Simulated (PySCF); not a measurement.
**CH2ClNSi (SMILES N#C[SiH2]Cl): levels of theory compared**

Aim: a comparison of 6 runs (HF/STO-3G, B3LYP/6-31G*, B2PLYP/def2-SVPD, B3LYP/def2-SVPD, PBE0/def2-SVPD, SCS-MP2/def2-SVPD) of CH2ClNSi. The job is set up through a Python script.

The results are computed with PySCF 2.14.0.

2 further runs of the same task are left out: 2 set aside as unsound or not needed.

## (1) The system as given

CH2ClNSi has 6 atoms, charge 0, and is taken as a singlet. As SMILES, `N#C[SiH2]Cl`. One bond was lengthened or shortened from a relaxed shape.

Bond lengths: N1–C2 1.152 Å, C2–Si3 1.845 Å, Si3–Cl4 2.034 Å, Si3–H5 1.475 Å, Si3–H6 1.696 Å. Angles: N1–C2–Si3 179.0°, C2–Si3–Cl4 108.3°, C2–Si3–H5 107.7°, C2–Si3–H6 107.7°, Cl4–Si3–H5 110.1°, Cl4–Si3–H6 110.1°, H5–Si3–H6 112.8°.

## (2) A single-point energy at HF/STO-3G (run 1)

Input file calc.py:

```python
from pyscf import gto

mol = gto.M(
    atom='''
N        0.725046      -2.319972       0.698819
C        0.418146      -1.285772       0.295819
Si      -0.045754       0.383028      -0.339781
Cl      -1.884154       0.250128      -1.200881
H        0.958546       0.774228      -1.346481
H       -0.096700       1.443000       0.983200
''',
    verbose=3,
    max_memory=1860,
    basis='sto-3g',
    spin=0,
)

calc0 = mol.RHF()
calc0.conv_tol = 1e-10
calc0.kernel()
if not calc0.converged:
    calc0 = calc0.newton().run(calc0.mo_coeff, calc0.mo_occ)

energy = calc0.e_tot
print('Final energy', energy)
```

Started as:

```
$ OMP_NUM_THREADS=1 python calc.py
```

The log of the run:

```text
converged SCF energy = -832.51097638103
Final energy -832.5109763810302
```

Run time: 0.91 s. Hardware: 1 thread of Intel Xeon at 2.70GHz, shared host; peak memory 0.12 GiB.

## (3) A single-point energy at B3LYP/6-31G(d) (spherical functions) (run 2)

Input file job.py:

```python
from pyscf import gto, dft

molecule = gto.M(
    atom='''
N        0.725046      -2.319972       0.698819
C        0.418146      -1.285772       0.295819
Si      -0.045754       0.383028      -0.339781
Cl      -1.884154       0.250128      -1.200881
H        0.958546       0.774228      -1.346481
H       -0.096700       1.443000       0.983200
''',
    spin=0,
    basis='6-31g*',
    verbose=3,
    max_memory=1860,
)

mf = dft.RKS(molecule, xc='b3lyp')
mf.conv_tol = 1e-10
mf.grids.level = 5
mf.kernel()
if not mf.converged:
    mf = mf.newton().run(mf.mo_coeff, mf.mo_occ)

e_final = mf.e_tot
print('E = %.10f Eh' % e_final)
```

Started as:

```
$ OMP_NUM_THREADS=1 python job.py
```

The log of the run:

```text
converged SCF energy = -843.761311069983
E = -843.7613110700 Eh
```

Run time: 13 s. Hardware: 1 thread of Intel Xeon at 2.70GHz, shared host; peak memory 0.36 GiB.

Runs 3 to 5 aren't shown in full; the table further down has their settings and results.

## (4) The energy at SCS-MP2/def2-SVPD (run 6)

Input file run.py:

```python
from pyscf import gto, scf, mp

system = gto.M(
    atom='''
N      1.370138    -4.384112     1.320577
C      0.790181    -2.429757     0.559017
Si    -0.086463     0.723818    -0.642093
Cl    -3.560535     0.472673    -2.269336
H      1.811389     1.463079    -2.544480
H     -0.182737     2.726875     1.857979
''',
    unit='bohr',
    verbose=3,
    max_memory=1860,
    basis='def2-svpd',
)

mf = scf.RHF(system)
mf.conv_tol = 1e-10
mf.kernel()
if not mf.converged:
    mf = mf.newton().run(mf.mo_coeff, mf.mo_occ)

pt = mp.MP2(mf, frozen=12).run()
e_final = mf.e_tot + 1.2 * pt.e_corr_os + pt.e_corr_ss / 3
print(f'total energy: {e_final:.8f} hartree')
```

Started as:

```
$ OMP_NUM_THREADS=1 python run.py
```

The log of the run:

```text
converged SCF energy = -841.648377210171
E(RMP2) = -842.180594185556  E_corr = -0.5322169753855
E(SCS-RMP2) = -842.171251987875  E_corr = -0.522874777703644
total energy: -842.17125199 hartree
```

It took 3.3 s on 1 thread of Intel Xeon at 2.70GHz, shared host; peak memory 0.29 GiB.

## (5) Overview of the runs

| run | level | integration grid | frozen core orbitals | energy (Eh) | dipole moment (D) of the reference | HOMO energy (eV) | LUMO energy (eV) | wall time |
| --- | --- | --- | --- | --- | --- | --- | --- | --- |
| 1 | HF/STO-3G | – | – | -832.510976 | 3.34 | -10.65 | 7.55 | 0.91 s |
| 2 | B3LYP/6-31G* (spherical functions) | 5 | – | -843.761311 | 2.77 | -9.19 | -1.44 | 13 s |
| 3 | B2PLYP/def2-SVPD | 5 | 12 | -843.122744 | 3.06 | -10.71 | -0.17 | 20 s |
| 4 | B3LYP/def2-SVPD | 5 | – | -843.510852 | 2.99 | -9.31 | -1.69 | 21 s |
| 5 | PBE0/def2-SVPD | 5 | – | -843.089520 | 2.98 | -9.55 | -1.49 | 21 s |
| 6 | SCS-MP2/def2-SVPD | – | 12 | -842.171252 | 3.14 | -12.68 | 1.84 | 3.3 s |

## (6) What came out

```
                                           quantity          value
                                run 6: total energy  -842.17125 Eh
        run 6: dipole moment (Hartree–Fock density)         3.14 D
         run 6: HOMO energy (Hartree–Fock orbitals)      -12.68 eV
         run 6: LUMO energy (Hartree–Fock orbitals)        1.84 eV
       run 6: HOMO–LUMO gap (Hartree–Fock orbitals)       14.52 eV
run 6: correlation energy (12 core orbitals frozen)     -522.9 mEh
```

In words: Over runs 1, 2, 3, 4, 5 the dipole moment (its size) runs from 2.77 D (B3LYP/6-31G*) to 3.34 D (HF/STO-3G). The two ends differ in method and basis. Over runs 1, 2, 3, 4, 5 the HOMO–LUMO gap runs from 7.63 eV (B3LYP/def2-SVPD) to 18.20 eV (HF/STO-3G). Totals of different functionals can't be ranked against each other. In run 1 the basis is minimal, so the values are rough. All runs together took 79 s, the longest 21 s.
